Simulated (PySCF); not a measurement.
**Solver options tried on TeCl**

Aim: find out which solver settings change the answer for TeCl.

The runs use PySCF 2.14.0; method and basis as typed in the scripts.

4 further runs of the same task are left out: 1 for a known fault of the program, 3 that didn't finish.

## (1) The system as given

TeCl: 2 atoms, charge 0, spin multiplicity 2.

Bond lengths: Te1–Cl2 2.290 Å.

## (2) The run that the others are compared with

input.py reads:

```python
from pyscf import gto, scf, mp

mol = gto.M(
    atom='Te 0 0 0; Cl 0 0 2.29',
    basis='sbkjc',
    ecp={'Te': 'sbkjc', 'Cl': 'sbkjc'},
    charge=0,
    spin=1,
    verbose=4,
)
mf = scf.UHF(mol)
mf.kernel()
mp.MP2(mf).kernel()
mf.dip_moment()
print('orbital energies (hartree):', [e[max(0, n-3):n+3].round(4) for e, n in zip(mf.mo_energy, mol.nelec)])
```

The run is started by

```bash
> OMP_NUM_THREADS=1 python input.py
```

The log of this run is left out.

In short: E(SCF) = -22.520530 Eh, 11 cycles, E(MP2) − E(SCF) = -0.04982 Eh, ⟨S²⟩ = 0.754, μ = 2.98 D (of the SCF density).

The bond length is a typed value, not an optimised one.

## (3) Level shift 0.3 hartree

Variant 1 changes level shift: none → 0.3 hartree.

input.py, as its differences from that of step 2:

```diff
@@ -11,2 +11,3 @@
 mf = scf.UHF(mol)
+mf.level_shift = 0.3
 mf.kernel()
```

The run is started by

```bash
> OMP_NUM_THREADS=1 python input.py
```

The log of the run:

```text
PySCF version 2.14.0

[INPUT] verbose = 4
[INPUT] num. atoms = 2
[INPUT] num. electrons = 13
[INPUT] charge = 0
[INPUT] spin (= nelec alpha-beta = 2S) = 1
[INPUT] symmetry False subgroup None
[INPUT] Mole.unit = angstrom
[INPUT] Symbol           X                Y                Z      unit          X                Y                Z       unit  Magmom
[INPUT]  1 Te     0.000000000000   0.000000000000   0.000000000000 AA    0.000000000000   0.000000000000   0.000000000000 Bohr   0.0
[INPUT]  2 Cl     0.000000000000   0.000000000000   2.290000000000 AA    0.000000000000   0.000000000000   4.327472825254 Bohr   0.0

nuclear repulsion = 9.70543356272489
number of shells = 8
number of NR pGTOs = 36
number of NR cGTOs = 16
basis = sbkjc
ecp = {'Te': 'sbkjc', 'Cl': 'sbkjc'}

******** <class 'pyscf.scf.uhf.UHF'> ********
method = UHF
initial guess = minao
damping factor = 0
level_shift factor = 0.3
DIIS = <class 'pyscf.scf.diis.CDIIS'>
diis_start_cycle = 1
diis_space = 8
diis_damp = 0
SCF conv_tol = 1e-09
SCF conv_tol_grad = None
SCF max_cycles = 50
direct_scf = True
direct_scf_tol = 1e-13
number electrons alpha = 7  beta = 6
Set gradient conv threshold to 3.16228e-05
init E= -21.5270085776304
[... the frontier-level lines of each cycle are left out ...]

cycle= 1 E= -22.4909537474777  delta_E= -0.964  |g|= 0.142  |ddm|= 1.92
cycle= 2 E= -22.5128703331309  delta_E= -0.0219  |g|= 0.0565  |ddm|= 0.209
cycle= 3 E= -22.5179785029005  delta_E= -0.00511  |g|= 0.0252  |ddm|= 0.101
cycle= 4 E= -22.519492194652  delta_E= -0.00151  |g|= 0.0145  |ddm|= 0.0484
cycle= 5 E= -22.5201314268838  delta_E= -0.000639  |g|= 0.00863  |ddm|= 0.0336
cycle= 6 E= -22.5204267195413  delta_E= -0.000295  |g|= 0.00437  |ddm|= 0.026
cycle= 7 E= -22.5205019319552  delta_E= -7.52e-05  |g|= 0.00228  |ddm|= 0.0134
cycle= 8 E= -22.520522917504  delta_E= -2.1e-05  |g|= 0.00109  |ddm|= 0.00801
cycle= 9 E= -22.5205280969641  delta_E= -5.18e-06  |g|= 0.00052  |ddm|= 0.00467
cycle= 10 E= -22.5205292760477  delta_E= -1.18e-06  |g|= 0.000232  |ddm|= 0.00261
cycle= 11 E= -22.5205294973924  delta_E= -2.21e-07  |g|= 0.000104  |ddm|= 0.00123
cycle= 12 E= -22.5205295312814  delta_E= -3.39e-08  |g|= 4.59e-05  |ddm|= 0.000509
cycle= 13 E= -22.5205295358299  delta_E= -4.55e-09  |g|= 1.91e-05  |ddm|= 0.000176
cycle= 14 E= -22.5205295365407  delta_E= -7.11e-10  |g|= 7.8e-06  |ddm|= 5.21e-05
Extra cycle  E= -22.5205295366747  delta_E= -1.34e-10  |g|= 3.81e-06  |ddm|= 1.92e-05
converged SCF energy = -22.5205295366747  <S^2> = 0.75385257  2S+1 = 2.0038489

******** <class 'pyscf.mp.ump2.UMP2'> ********
nocc = (np.int64(7), np.int64(6)), nmo = (16, 16)
E(UMP2) = -22.5703527111989  E_corr = -0.0498231745242292
E(SCS-UMP2) = -22.5714536523279  E_corr = -0.0509241156532404
E_corr(same-spin) = -0.0102273389721169
E_corr(oppo-spin) = -0.0395958355521124
Dipole moment(X, Y, Z, Debye): -0.00000,  0.00000, -2.98006
orbital energies (hartree): [array([-0.4948, -0.3867, -0.3473,  0.0115,  0.2557,  0.2767]), array([-0.4869, -0.4738, -0.3237, -0.0407,  0.029 ,  0.2856])]
```

Wall time 0.61 s (1 thread of Arm Neoverse V2, shared host).

Outcome: E(SCF) = -22.520530 Eh (no change), 14 cycles, E(MP2) − E(SCF) = -0.04982 Eh, ⟨S²⟩ = 0.754, μ = 2.98 D (of the SCF density).

## (4) DIIS space off

Variant 2 changes DIIS space: default → off.

input.py, as its differences from that of step 2:

```diff
@@ -11,2 +11,3 @@
 mf = scf.UHF(mol)
+mf.diis = False
 mf.kernel()
```

The run is started by

```bash
> OMP_NUM_THREADS=1 python input.py
```

The log of the run, shortened:

```text
[... 24 set-up lines left out, the same as in an earlier log ...]
level_shift factor = 0
DIIS disabled
[... 7 set-up lines left out, the same as in an earlier log ...]
init E= -21.5270085776304
[... the frontier-level lines of each cycle are left out ...]

cycle= 1 E= -22.4713769496188  delta_E= -0.944  |g|= 0.195  |ddm|= 2.17
cycle= 2 E= -22.5117861860776  delta_E= -0.0404  |g|= 0.0892  |ddm|= 0.437
cycle= 3 E= -22.5185527362506  delta_E= -0.00677  |g|= 0.0311  |ddm|= 0.184
cycle= 4 E= -22.5199588859444  delta_E= -0.00141  |g|= 0.0156  |ddm|= 0.0627
cycle= 5 E= -22.5203343160119  delta_E= -0.000375  |g|= 0.00689  |ddm|= 0.0332
cycle= 6 E= -22.5204511091445  delta_E= -0.000117  |g|= 0.00413  |ddm|= 0.0143
cycle= 7 E= -22.5204940179356  delta_E= -4.29e-05  |g|= 0.00251  |ddm|= 0.00896
cycle= 8 E= -22.5205116516966  delta_E= -1.76e-05  |g|= 0.00171  |ddm|= 0.0054
cycle= 9 E= -22.5205197527597  delta_E= -8.1e-06  |g|= 0.00121  |ddm|= 0.00379
cycle= 10 E= -22.5205238608717  delta_E= -4.11e-06  |g|= 0.000891  |ddm|= 0.00273
[... 8 lines of further cycles left out ...]
cycle= 19 E= -22.5205294543556  delta_E= -4.8e-08  |g|= 0.000101  |ddm|= 0.000317
cycle= 20 E= -22.5205294846573  delta_E= -3.03e-08  |g|= 8.04e-05  |ddm|= 0.000252
cycle= 21 E= -22.5205295038101  delta_E= -1.92e-08  |g|= 6.39e-05  |ddm|= 0.000201
cycle= 22 E= -22.5205295159178  delta_E= -1.21e-08  |g|= 5.08e-05  |ddm|= 0.00016
cycle= 23 E= -22.5205295235724  delta_E= -7.65e-09  |g|= 4.04e-05  |ddm|= 0.000127
cycle= 24 E= -22.5205295284119  delta_E= -4.84e-09  |g|= 3.21e-05  |ddm|= 0.000101
cycle= 25 E= -22.5205295314718  delta_E= -3.06e-09  |g|= 2.55e-05  |ddm|= 8.03e-05
cycle= 26 E= -22.5205295334063  delta_E= -1.93e-09  |g|= 2.03e-05  |ddm|= 6.38e-05
cycle= 27 E= -22.5205295346295  delta_E= -1.22e-09  |g|= 1.61e-05  |ddm|= 5.08e-05
cycle= 28 E= -22.5205295354029  delta_E= -7.73e-10  |g|= 1.28e-05  |ddm|= 4.04e-05
Extra cycle  E= -22.5205295358918  delta_E= -4.89e-10  |g|= 1.02e-05  |ddm|= 3.21e-05
converged SCF energy = -22.5205295358918  <S^2> = 0.75384067  2S+1 = 2.003837

******** <class 'pyscf.mp.ump2.UMP2'> ********
nocc = (np.int64(7), np.int64(6)), nmo = (16, 16)
E(UMP2) = -22.5703530783471  E_corr = -0.0498235424552458
E(SCS-UMP2) = -22.5714539808869  E_corr = -0.0509244449950321
E_corr(same-spin) = -0.0102274684053033
E_corr(oppo-spin) = -0.0395960740499425
Dipole moment(X, Y, Z, Debye): -0.00000,  0.00000, -2.98010
orbital energies (hartree): [array([-0.4948, -0.3867, -0.3473,  0.0115,  0.2557,  0.2767]), array([-0.4869, -0.4737, -0.3237, -0.0407,  0.029 ,  0.2856])]
```

It took 0.66 s on 1 thread of Arm Neoverse V2, shared host.

This run: E(SCF) = -22.520530 Eh (no change), 28 cycles, E(MP2) − E(SCF) = -0.04982 Eh, ⟨S²⟩ = 0.754, μ = 2.98 D (of the SCF density).

## (5) Initial guess core

Variant 3 changes initial guess: minao → core.

input.py, as its differences from that of step 2:

```diff
@@ -11,2 +11,3 @@
 mf = scf.UHF(mol)
+mf.init_guess = 'core'
 mf.kernel()
```

The run is started by

```bash
> OMP_NUM_THREADS=1 python input.py
```

The log of the run:

```text
[... 22 set-up lines left out, the same as in an earlier log ...]
initial guess = core
[... 13 set-up lines left out, the same as in an earlier log ...]
init E= -21.5270085776304
[... the frontier-level lines of each cycle are left out ...]

cycle= 1 E= -22.4713769496188  delta_E= -0.944  |g|= 0.195  |ddm|= 2.17
cycle= 2 E= -22.5117861860776  delta_E= -0.0404  |g|= 0.0892  |ddm|= 0.437
cycle= 3 E= -22.5185585754884  delta_E= -0.00677  |g|= 0.0212  |ddm|= 0.134
cycle= 4 E= -22.520113211976  delta_E= -0.00155  |g|= 0.00907  |ddm|= 0.0706
cycle= 5 E= -22.5204742494169  delta_E= -0.000361  |g|= 0.00336  |ddm|= 0.0377
cycle= 6 E= -22.5205180121962  delta_E= -4.38e-05  |g|= 0.00126  |ddm|= 0.0148
cycle= 7 E= -22.5205254393882  delta_E= -7.43e-06  |g|= 0.000733  |ddm|= 0.00608
cycle= 8 E= -22.5205292166005  delta_E= -3.78e-06  |g|= 0.000228  |ddm|= 0.00636
cycle= 9 E= -22.5205295297944  delta_E= -3.13e-07  |g|= 5.08e-05  |ddm|= 0.00215
cycle= 10 E= -22.5205295365414  delta_E= -6.75e-09  |g|= 9.15e-06  |ddm|= 0.000275
cycle= 11 E= -22.5205295367272  delta_E= -1.86e-10  |g|= 1.67e-06  |ddm|= 3.82e-05
Extra cycle  E= -22.5205295367313  delta_E= -4.16e-12  |g|= 7.29e-07  |ddm|= 3.83e-06
converged SCF energy = -22.5205295367313  <S^2> = 0.75385038  2S+1 = 2.0038467

******** <class 'pyscf.mp.ump2.UMP2'> ********
nocc = (np.int64(7), np.int64(6)), nmo = (16, 16)
E(UMP2) = -22.570352662695  E_corr = -0.049823125963661
E(SCS-UMP2) = -22.5714536305433  E_corr = -0.0509240938119329
E_corr(same-spin) = -0.0102272969359157
E_corr(oppo-spin) = -0.0395958290277453
Dipole moment(X, Y, Z, Debye): -0.00000,  0.00000, -2.98006
orbital energies (hartree): [array([-0.4948, -0.3867, -0.3473,  0.0115,  0.2557,  0.2767]), array([-0.4869, -0.4738, -0.3237, -0.0407,  0.029 ,  0.2856])]
```

Run time: 0.6 s. Hardware: 1 thread of Arm Neoverse V2, shared host.

Result: E(SCF) = -22.520530 Eh (no change), 11 cycles, E(MP2) − E(SCF) = -0.04982 Eh, ⟨S²⟩ = 0.754, μ = 2.98 D (of the SCF density).

## (6) Damping 0.5

Variant 4 changes damping: none → 0.5.

input.py, as its differences from that of step 2:

```diff
@@ -11,2 +11,4 @@
 mf = scf.UHF(mol)
+mf.damp = 0.5
+mf.diis_start_cycle = 8
 mf.kernel()
```

The run is started by

```bash
> OMP_NUM_THREADS=1 python input.py
```

The log of the run:

```text
[... 23 set-up lines left out, the same as in an earlier log ...]
damping factor = 0.5
[... 2 set-up lines left out, the same as in an earlier log ...]
diis_start_cycle = 8
[... 9 set-up lines left out, the same as in an earlier log ...]
init E= -21.5270085776304
[... the frontier-level lines of each cycle are left out ...]

cycle= 1 E= -22.4713769496188  delta_E= -0.944  |g|= 0.195  |ddm|= 2.17
cycle= 2 E= -22.5116502550192  delta_E= -0.0403  |g|= 0.0635  |ddm|= 0.265
cycle= 3 E= -22.5166720958369  delta_E= -0.00502  |g|= 0.0382  |ddm|= 0.0953
cycle= 4 E= -22.5185530190718  delta_E= -0.00188  |g|= 0.0253  |ddm|= 0.0551
cycle= 5 E= -22.5194309502473  delta_E= -0.000878  |g|= 0.0176  |ddm|= 0.0351
cycle= 6 E= -22.5198858652329  delta_E= -0.000455  |g|= 0.0128  |ddm|= 0.0236
cycle= 7 E= -22.5201375951634  delta_E= -0.000252  |g|= 0.00955  |ddm|= 0.0165
cycle= 8 E= -22.5203899127627  delta_E= -0.000252  |g|= 0.00525  |ddm|= 0.0238
cycle= 9 E= -22.5204713821945  delta_E= -8.15e-05  |g|= 0.00326  |ddm|= 0.0121
cycle= 10 E= -22.5205214721993  delta_E= -5.01e-05  |g|= 0.00109  |ddm|= 0.0165
cycle= 11 E= -22.5205272925065  delta_E= -5.82e-06  |g|= 0.000551  |ddm|= 0.00589
cycle= 12 E= -22.5205287405677  delta_E= -1.45e-06  |g|= 0.00034  |ddm|= 0.00271
cycle= 13 E= -22.5205295194133  delta_E= -7.79e-07  |g|= 7.19e-05  |ddm|= 0.00334
cycle= 14 E= -22.5205295362065  delta_E= -1.68e-08  |g|= 1.68e-05  |ddm|= 0.000449
cycle= 15 E= -22.5205295367131  delta_E= -5.07e-10  |g|= 2.99e-06  |ddm|= 6.25e-05
Extra cycle  E= -22.5205295367274  delta_E= -1.43e-11  |g|= 1.38e-06  |ddm|= 7.22e-06
converged SCF energy = -22.5205295367274  <S^2> = 0.75384997  2S+1 = 2.0038463

******** <class 'pyscf.mp.ump2.UMP2'> ********
nocc = (np.int64(7), np.int64(6)), nmo = (16, 16)
E(UMP2) = -22.5703526221673  E_corr = -0.0498230854398729
E(SCS-UMP2) = -22.5714535941806  E_corr = -0.050924057453218
E_corr(same-spin) = -0.0102272827784187
E_corr(oppo-spin) = -0.0395958026614542
Dipole moment(X, Y, Z, Debye): -0.00000,  0.00000, -2.98007
orbital energies (hartree): [array([-0.4948, -0.3867, -0.3473,  0.0115,  0.2557,  0.2767]), array([-0.4869, -0.4738, -0.3237, -0.0407,  0.029 ,  0.2856])]
```

It took 0.61 s on 1 thread of Arm Neoverse V2, shared host.

Outcome: E(SCF) = -22.520530 Eh (no change), 15 cycles, E(MP2) − E(SCF) = -0.04982 Eh, ⟨S²⟩ = 0.754, μ = 2.98 D (of the SCF density).

The script also starts DIIS later, which adds to the count of cycles.

## (7) Comparison

```csv
run,E(SCF) (hartree),from base (eV),cycles,"gap, α spin (eV)",SCF dipole (D),after the SCF
base,-22.520530,0,11,9.76,2.98,MP2 correlation -1.356 eV
level shift 0.3 hartree,-22.520530,0.0000,14,9.76,2.98,MP2 correlation -1.356 eV
DIIS space off,-22.520530,0.0000,28,9.76,2.98,MP2 correlation -1.356 eV
initial guess core,-22.520530,0.0000,11,9.76,2.98,MP2 correlation -1.356 eV
damping 0.5,-22.520530,0.0000,15,9.76,2.98,MP2 correlation -1.356 eV
```

Wall time on 1 thread of Arm Neoverse V2, shared host, start-up included: base 0.64 s; level shift 0.3 hartree 0.61 s; DIIS space off 0.66 s; initial guess core 0.6 s; damping 0.5 0.61 s.

Distance from each run's final energy (log10 hartree) by cycle:

```csv
run,cycle 1,cycle 2,cycle 3,cycle 5,cycle 8,cycle 12
base,-1.3,-2.1,-2.7,-4.3,-6.5,done
level shift 0.3 hartree,-1.5,-2.1,-2.6,-3.4,-5.2,-8.3
DIIS space off,-1.3,-2.1,-2.7,-3.7,-4.7,-5.7
initial guess core,-1.3,-2.1,-2.7,-4.3,-6.5,done
damping 0.5,-1.3,-2.1,-2.4,-3.0,-3.9,-6.1
```

In words: The SCF energy stays the same, to the digits that matter, with level shift 0.3 hartree or DIIS space off or initial guess core or damping 0.5. PySCF falls back to minao for a guess that it doesn't know or can't read, so that run repeats the base. The base needs 11 cycles and the run with DIIS space off needs 28.
